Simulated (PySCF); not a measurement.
# C6H16N+: a tour of settings

Aim: see how C6H16N+ (`CCCC[NH+](C)C`) answers to the choice of functional, basis, grid and SCF options.

Computed with PySCF 2.14.0, with density-fitted response routines of our own, on a single molecule, in the gas phase or a continuum. Atoms count from 0, in the outputs and in this text.

**1. Starting geometry**

23 atoms, charge 1, multiplicity 1; geometry from: GFN2-xTB.

Bonds of the start (Å): C0–C1 1.52, C1–C2 1.53, C2–C3 1.53, C3–N4 1.49, N4–C5 1.47, N4–C6 1.47, C0–H7 1.09, C0–H8 1.09, C0–H9 1.09, C1–H10 1.09, C1–H11 1.10, C2–H12 1.09, C2–H13 1.09, C3–H14 1.09, C3–H15 1.09, N4–H16 1.03, C5–H17 1.09, C5–H18 1.09, C5–H19 1.09, C6–H20 1.09, C6–H21 1.09, C6–H22 1.09.

**2. Spin-spin couplings: BP86/6-31G in cyclohexane**

What the job is given:

```
{"job": {"kind": "j", "xc": "BP86", "basis": "6-31G", "solvent": "cyclohexane", "scf": {"guess": "atom"}}, "charge": 1, "multiplicity": 1}
C      3.148683    -0.352932    -0.352945
C      1.744311     0.231494    -0.455940
C      0.958548    -0.016231     0.833650
C     -0.426972     0.622359     0.835611
N     -1.309889     0.092853    -0.242557
C     -1.738692    -1.293042     0.013854
C     -2.478372     0.963500    -0.457413
H      3.704853    -0.166925    -1.266714
H      3.106914    -1.427246    -0.191530
H      3.690543     0.098066     0.473344
H      1.814642     1.304937    -0.643055
H      1.245761    -0.231447    -1.314260
H      0.896905    -1.087784     1.026970
H      1.512528     0.420274     1.665835
H     -0.924955     0.458993     1.793310
H     -0.321562     1.698463     0.680663
H     -0.740060     0.094518    -1.099086
H     -0.877917    -1.949899     0.112247
H     -2.356367    -1.652991    -0.806809
H     -2.320014    -1.331177     0.933730
H     -3.094783     0.576585    -1.266732
H     -3.077422     1.001956     0.450938
H     -2.161437     1.972661    -0.713032
```

Level: BP86/6-31G indirect spin-spin coupling, non-relativistic, IEF-PCM cyclohexane.

On the command line:

```bash
$ OMP_NUM_THREADS=1 python probes_run.py task.json out
```

This one command runs all jobs of the session in turn.

The program printed:

```text
final grid: 164192 points
cycle   1  E = -292.2899374356  dE =  1.850e+00  |g| = 1.311e+00  |ddm| = 4.373e+00
cycle   2  E = -291.8875657381  dE =  4.024e-01  |g| = 1.728e+00  |ddm| = 3.085e+00
cycle   3  E = -292.7497167866  dE = -8.622e-01  |g| = 1.088e-01  |ddm| = 2.156e+00
cycle   4  E = -292.7520198109  dE = -2.303e-03  |g| = 7.538e-02  |ddm| = 2.322e-01
cycle   5  E = -292.7533494623  dE = -1.330e-03  |g| = 1.077e-02  |ddm| = 6.188e-02
cycle   6  E = -292.7533686015  dE = -1.914e-05  |g| = 5.722e-03  |ddm| = 1.382e-02
cycle   7  E = -292.7533761108  dE = -7.509e-06  |g| = 7.750e-04  |ddm| = 6.401e-03
cycle   8  E = -292.7533763372  dE = -2.264e-07  |g| = 1.792e-04  |ddm| = 1.308e-03
cycle   9  E = -292.7533763102  dE =  2.700e-08  |g| = 7.098e-05  |ddm| = 2.707e-04
cycle  10  E = -292.7533763115  dE = -1.288e-09  |g| = 1.156e-05  |ddm| = 8.242e-05
cycle  11  E = -292.7533763115  dE = -3.865e-11  |g| = 1.610e-06  |ddm| = 1.916e-05
converged SCF energy = -292.7533763115

Indirect spin-spin couplings (Hz)
  i      j    bonds     total        FC       PSO       DSO        SD
  0 C    1 C    1     41.076    40.987    -0.090     0.180         -
  0 C    2 C    2      0.219     0.322    -0.118     0.016         -
  0 C    3 C    3      5.924     5.965     0.010    -0.051         -
  0 C    7 H    1    137.855   136.112     1.057     0.685         -
  0 C    8 H    1    137.255   135.484     1.048     0.723         -
  0 C    9 H    1    139.311   137.575     1.018     0.718         -
  0 C   10 H    2     -4.404    -4.405     0.178    -0.177         -
  0 C   11 H    2     -4.579    -4.623     0.182    -0.138         -
  0 C   12 H    3      1.822     1.768     0.003     0.050         -
  0 C   13 H    3      2.596     2.546     0.003     0.047         -
  0 C   15 H    4     -0.396    -0.319     0.109    -0.185         -
  1 C    2 C    1     41.207    41.283    -0.302     0.226         -
  1 C    3 C    2     -1.300    -1.219    -0.114     0.033         -
  1 C    4 N    3     -0.671    -0.718     0.061    -0.019     0.005
  1 C    7 H    2     -2.964    -2.943     0.155    -0.176         -
  1 C    8 H    2     -4.143    -4.131     0.148    -0.160         -
  1 C    9 H    2     -3.450    -3.452     0.165    -0.163         -
  1 C   10 H    1    143.939   142.119     0.832     0.988         -
  1 C   11 H    1    134.782   132.671     1.064     1.047         -
  1 C   12 H    2     -2.587    -2.653     0.117    -0.052         -
  1 C   13 H    2     -4.552    -4.611     0.122    -0.063         -
  1 C   14 H    3      6.282     6.516     0.141    -0.376         -
  1 C   15 H    3      2.520     2.416    -0.008     0.111         -
  1 C   20 H    5     -0.151    -0.063     0.060    -0.148         -
  2 C    3 C    1     40.389    40.780    -0.634     0.243         -
  2 C    4 N    2      0.183     0.177     0.021    -0.019     0.004
  2 C    5 C    3      0.888     0.891    -0.020     0.017         -
  2 C    6 C    3      2.472     2.541    -0.004    -0.065         -
  2 C    7 H    3     12.225    12.458     0.162    -0.395         -
  2 C    8 H    3      2.874     2.815    -0.007     0.067         -
  2 C    9 H    3      2.653     2.598    -0.012     0.067         -
  2 C   10 H    2     -2.713    -2.721     0.068    -0.061         -
  2 C   11 H    2     -2.735    -2.773     0.089    -0.051         -
  2 C   12 H    1    143.849   141.986     0.789     1.074         -
  2 C   13 H    1    150.654   148.896     0.739     1.019         -
  2 C   14 H    2     -3.051    -3.036     0.039    -0.054         -
  2 C   15 H    2     -3.362    -3.367     0.026    -0.021         -
  2 C   16 H    3      1.819     1.631    -0.047     0.236         -
  2 C   17 H    4      0.325     0.154    -0.162     0.334         -
  2 C   19 H    4     -0.174    -0.126     0.039    -0.087         -
  2 C   20 H    4      1.221     1.400     0.125    -0.303         -
  2 C   21 H    4     -0.301    -0.165     0.099    -0.236         -
  3 C    4 N    1     -6.220    -5.297    -0.148    -0.118    -0.658
  3 C    5 C    2     -0.875    -0.760    -0.125     0.010         -
  3 C    6 C    2     -0.126     0.044    -0.179     0.010         -
  3 C    7 H    4      1.273     1.403     0.119    -0.249         -
  3 C    8 H    4     -0.427    -0.348     0.102    -0.181         -
  3 C    9 H    4     -0.369    -0.289     0.074    -0.155         -
  3 C   10 H    3      2.203     2.166    -0.091     0.128         -
  3 C   11 H    3      1.511     1.512    -0.050     0.048         -
  3 C   12 H    2     -4.303    -4.245    -0.029    -0.029         -
  3 C   13 H    2      1.954     1.791     0.151     0.012         -
  3 C   14 H    1    158.931   157.637     0.217     1.078         -
  3 C   15 H    1    159.003   157.691     0.218     1.095         -
  3 C   16 H    2     -1.671    -1.754     0.110    -0.027         -
  3 C   17 H    3      1.253     1.242    -0.057     0.068         -
  3 C   18 H    3      6.852     7.182     0.140    -0.469         -
  3 C   19 H    3      2.318     2.294    -0.039     0.063         -
  3 C   20 H    3      7.420     7.759     0.127    -0.467         -
  3 C   21 H    3      2.001     2.001    -0.070     0.070         -
  3 C   22 H    3      1.747     1.726    -0.056     0.077         -
  4 N    5 C    1     -8.091    -7.082    -0.242    -0.105    -0.662
  4 N    6 C    1     -8.310    -7.264    -0.273    -0.102    -0.670
  4 N    9 H    5     -0.336    -0.380    -0.029     0.069     0.005
  4 N   11 H    4     -0.416    -0.364     0.088    -0.150     0.010
  4 N   12 H    3     -1.031    -0.997    -0.017    -0.040     0.022
  4 N   13 H    3     -5.812    -5.883    -0.057     0.141    -0.013
  4 N   14 H    2     -0.060     0.059    -0.110    -0.016     0.007
  4 N   15 H    2     -0.737    -0.642    -0.099    -0.021     0.025
  4 N   16 H    1    -73.394   -71.707    -1.274    -0.550     0.137
  4 N   17 H    2      0.119     0.204    -0.114     0.014     0.014
  4 N   18 H    2     -0.068     0.000    -0.114     0.026     0.020
  4 N   19 H    2      0.501     0.610    -0.125     0.014     0.001
  4 N   20 H    2     -0.043     0.024    -0.116     0.030     0.019
  4 N   21 H    2      0.691     0.804    -0.135     0.019     0.003
  4 N   22 H    2     -0.097    -0.026    -0.114     0.028     0.015
  5 C    6 C    2     -0.787    -0.618    -0.160    -0.008         -
  5 C   12 H    4      0.300     0.145    -0.118     0.272         -
  5 C   14 H    3      3.392     3.301    -0.007     0.098         -
  5 C   15 H    3      5.382     5.702     0.170    -0.491         -
  5 C   16 H    2     -2.086    -2.042     0.138    -0.182         -
  5 C   17 H    1    148.570   147.280     0.444     0.846         -
  5 C   18 H    1    150.929   149.661     0.462     0.806         -
  5 C   19 H    1    152.630   151.394     0.400     0.836         -
  5 C   20 H    3      1.997     1.984    -0.012     0.025         -
  5 C   21 H    3      2.143     2.175    -0.023    -0.009         -
  5 C   22 H    3      7.615     7.979     0.157    -0.521         -
  6 C   12 H    4     -0.370    -0.191     0.117    -0.296         -
  6 C   14 H    3      0.724     0.764     0.000    -0.041         -
  6 C   15 H    3      3.347     3.242    -0.046     0.151         -
  6 C   16 H    2     -2.142    -2.046     0.117    -0.212         -
  6 C   17 H    3      8.064     8.414     0.163    -0.513         -
  6 C   18 H    3      2.113     2.094     0.000     0.019         -
  6 C   19 H    3      2.150     2.170    -0.012    -0.008         -
  6 C   20 H    1    149.918   148.666     0.466     0.786         -
  6 C   21 H    1    152.830   151.623     0.396     0.811         -
  6 C   22 H    1    150.156   148.910     0.455     0.791         -
  7 H    8 H    2    -17.951   -16.447     1.050    -2.554         -
  7 H    9 H    2    -18.019   -16.502     1.050    -2.567         -
  7 H   10 H    3      2.905     3.247     0.044    -0.386         -
  7 H   11 H    3      2.913     3.190     0.001    -0.277         -
  7 H   12 H    4     -1.187    -0.315     0.548    -1.421         -
  7 H   13 H    4     -1.052    -0.157     0.566    -1.460         -
  7 H   14 H    5     -0.313     0.335     0.538    -1.186         -
  7 H   15 H    5     -0.507    -0.094     0.349    -0.763         -
  7 H   17 H    7     -0.178    -0.000     0.144    -0.322         -
  7 H   18 H    7     -0.320    -0.002     0.232    -0.550         -
  7 H   19 H    7     -0.460    -0.000     0.358    -0.818         -
  7 H   20 H    7     -0.273     0.018     0.228    -0.519         -
  7 H   21 H    7     -0.417    -0.006     0.333    -0.743         -
  7 H   22 H    7     -0.207    -0.002     0.174    -0.379         -
  8 H    9 H    2    -17.124   -15.664     1.019    -2.479         -
  8 H   10 H    3     11.146    12.901     1.014    -2.769         -
  8 H   11 H    3      3.333     3.618     0.014    -0.298         -
  8 H   12 H    4      0.434    -0.316    -0.729     1.479         -
  8 H   13 H    4     -0.510    -0.194     0.090    -0.406         -
  8 H   14 H    5     -0.473    -0.056     0.377    -0.794         -
  8 H   15 H    5     -0.524     0.051     0.478    -1.054         -
  8 H   17 H    7      0.468     0.002    -0.337     0.803         -
  8 H   18 H    7     -0.179     0.005     0.118    -0.302         -
  8 H   19 H    7     -0.228     0.004     0.175    -0.407         -
  8 H   20 H    7     -0.317    -0.003     0.249    -0.563         -
  8 H   21 H    7     -0.374    -0.000     0.310    -0.684         -
  8 H   22 H    7     -0.335     0.000     0.280    -0.615         -
  9 H   10 H    3      3.316     3.675     0.066    -0.425         -
  9 H   11 H    3     10.291    12.015     0.996    -2.720         -
  9 H   12 H    4     -0.449    -0.154     0.078    -0.373         -
  9 H   13 H    4      0.384    -0.373    -0.732     1.488         -
  9 H   14 H    5     -0.317     0.055     0.335    -0.708         -
  9 H   15 H    5     -0.162     0.051     0.170    -0.383         -
  9 H   16 H    6     -0.439    -0.132     0.311    -0.618         -
  9 H   17 H    7     -0.188    -0.001     0.182    -0.369         -
  9 H   18 H    7     -0.454    -0.001     0.348    -0.801         -
  9 H   19 H    7     -0.372     0.001     0.309    -0.682         -
  9 H   20 H    7     -0.417    -0.009     0.329    -0.737         -
  9 H   21 H    7     -0.343     0.015     0.306    -0.665         -
  9 H   22 H    7     -0.252    -0.000     0.222    -0.473         -
 10 H   11 H    2    -14.764   -13.824     0.816    -1.756         -
 10 H   12 H    3     10.213    11.830     0.990    -2.607         -
 10 H   13 H    3      3.010     3.233     0.017    -0.240         -
 10 H   14 H    4     -1.112    -0.316     0.537    -1.333         -
 10 H   15 H    4      0.500    -0.380    -0.816     1.697         -
 10 H   16 H    5      0.765     0.085    -0.536     1.216         -
 10 H   17 H    6     -0.468    -0.031     0.329    -0.766         -
 10 H   18 H    6     -0.492     0.035     0.376    -0.903         -
 10 H   19 H    6     -0.564     0.057     0.488    -1.109         -
 10 H   20 H    6     -0.340     0.002     0.222    -0.564         -
 10 H   21 H    6     -0.425    -0.013     0.303    -0.714         -
 10 H   22 H    6      0.261    -0.001    -0.234     0.497         -
 11 H   12 H    3      3.443     3.602    -0.053    -0.107         -
 11 H   13 H    3     11.229    12.852     0.987    -2.610         -
 11 H   14 H    4     -1.479    -0.554     0.611    -1.536         -
 11 H   15 H    4     -0.518    -0.202     0.106    -0.422         -
 11 H   16 H    5      2.127    -0.416    -1.856     4.399         -
 11 H   17 H    6      0.712     0.041    -0.630     1.302         -
 11 H   19 H    6     -0.513     0.001     0.324    -0.837         -
 11 H   21 H    6     -0.390     0.144     0.385    -0.919         -
 12 H   13 H    2    -19.429   -18.555     0.751    -1.626         -
 12 H   14 H    3      2.963     3.110    -0.071    -0.076         -
 12 H   15 H    3     10.461    12.084     0.929    -2.552         -
 12 H   16 H    4     -0.376    -0.261    -0.144     0.028         -
 12 H   17 H    5      1.138    -0.679    -1.418     3.235         -
 12 H   18 H    5     -0.624    -0.150     0.245    -0.719         -
 12 H   20 H    5     -0.766    -0.134     0.461    -1.093         -
 12 H   21 H    5     -0.508     0.006     0.366    -0.880         -
 12 H   22 H    5     -0.673     0.022     0.514    -1.208         -
 13 H   14 H    3      2.542     2.604    -0.116     0.053         -
 13 H   15 H    3      2.326     2.396    -0.082     0.013         -
 13 H   16 H    4     -1.395    -0.496     0.609    -1.508         -
 13 H   17 H    5     -0.584    -0.175     0.316    -0.726         -
 13 H   18 H    5     -0.914    -0.056     0.616    -1.475         -
 13 H   19 H    5     -0.429     0.043     0.335    -0.807         -
 13 H   20 H    5     -0.196     0.553     0.580    -1.330         -
 13 H   21 H    5     -0.510    -0.047     0.387    -0.850         -
 13 H   22 H    5     -0.454    -0.029     0.354    -0.779         -
 14 H   15 H    2    -17.685   -16.712     0.726    -1.699         -
 14 H   16 H    3      8.386    10.413     1.141    -3.168         -
 14 H   17 H    4     -0.309    -0.090    -0.046    -0.173         -
 14 H   18 H    4     -1.205    -0.182     0.609    -1.632         -
 14 H   19 H    4      0.421    -0.503    -0.855     1.780         -
 14 H   20 H    4     -1.519    -0.485     0.618    -1.652         -
 14 H   21 H    4      0.333    -0.296    -0.648     1.277         -
 14 H   22 H    4     -0.688    -0.141     0.254    -0.802         -
 15 H   16 H    3      0.522     0.877    -0.022    -0.332         -
 15 H   17 H    4     -1.327    -0.229     0.684    -1.782         -
 15 H   18 H    4      1.333     2.461     0.786    -1.915         -
 15 H   19 H    4     -1.099    -0.207     0.560    -1.453         -
 15 H   20 H    4     -0.720     0.276     0.558    -1.554         -
 15 H   21 H    4     -0.203    -0.087    -0.117     0.001         -
 15 H   22 H    4      0.538    -0.517    -0.957     2.012         -
 16 H   17 H    3      2.242     2.472    -0.205    -0.025         -
 16 H   18 H    3      1.812     2.156    -0.084    -0.260         -
 16 H   19 H    3      9.882    12.042     1.143    -3.303         -
 16 H   20 H    3      1.861     2.241    -0.050    -0.330         -
 16 H   21 H    3     10.425    12.597     1.157    -3.328         -
 16 H   22 H    3      2.196     2.470    -0.118    -0.157         -
 17 H   18 H    2    -18.495   -17.068     0.825    -2.252         -
 17 H   19 H    2    -18.473   -17.076     0.798    -2.195         -
 17 H   20 H    4     -0.882     0.148     0.567    -1.597         -
 17 H   21 H    4     -1.321    -0.233     0.611    -1.698         -
 17 H   22 H    4      2.539     3.719     0.780    -1.960         -
 18 H   19 H    2    -18.620   -17.189     0.863    -2.294         -
 18 H   20 H    4      0.427    -0.398    -0.758     1.583         -
 18 H   21 H    4     -0.555    -0.082     0.146    -0.620         -
 18 H   22 H    4     -0.847     0.196     0.590    -1.634         -
 19 H   20 H    4     -0.503    -0.050     0.132    -0.585         -
 19 H   21 H    4      0.302    -0.387    -0.699     1.388         -
 19 H   22 H    4     -1.310    -0.207     0.635    -1.738         -
 20 H   21 H    2    -18.659   -17.211     0.891    -2.339         -
 20 H   22 H    2    -18.418   -16.921     0.893    -2.391         -
 21 H   22 H    2    -18.564   -17.113     0.882    -2.333         -
```

Wall time 16 s (1 thread of Arm Neoverse V1, shared host); peak memory 0.86 GiB.

This basis has no tight s functions, so the Fermi-contact terms are rough.

A choice of the couplings up to four bonds, sorted by the number of bonds, with means over like pairs; isotopes 13C, 1H, 15N:

```csv
pair,bonds,J (Hz),Fermi contact (Hz),dihedral (°)
C3–H14,1,159.0,157.7,–
C5–H17,1,150.8,149.6,–
C2–H12,1,147.3,145.4,–
C1–H10,1,139.4,137.4,–
C0–H7,1,138.1,136.4,–
N4–H16,1,-73.4,-71.7,–
C1–C2,1,41.2,41.3,–
C0–C1,1,41.1,41.0,–
C2–C3,1,40.4,40.8,–
H12–H13,2,-19.4,-18.6,–
H17–H18,2,-18.5,-17.1,–
H7–H8,2,-17.7,-16.2,–
H14–H15,2,-17.7,-16.7,–
H10–H11,2,-14.8,-13.8,–
C0–H10,2,-4.5,-4.5,–
C1–H12,2,-3.6,-3.6,–
C1–H7,2,-3.5,-3.5,–
C2–H14,2,-3.2,-3.2,–
H10–H12,3,10.7,12.3,-179
H12–H15,3,6.5,7.3,–
C0–C3,3,5.9,6.0,176
C2–H7,3,5.9,6.0,–
H7–H10,3,5.7,6.4,–
H16–H17,3,4.7,5.7,–
H14–H16,3,4.5,5.6,–
C1–H14,3,4.4,4.5,–
C5–H20,3,4.0,4.1,–
```

The spin-dipole term was solved for some atoms only; pairs without it lack that part.

Quadrupole couplings from the field gradients of the same density:

```csv
atom,isotope,eQq/h (MHz),η
N4,14N,-0.324,0.46
```

[end of part 1 of 2]
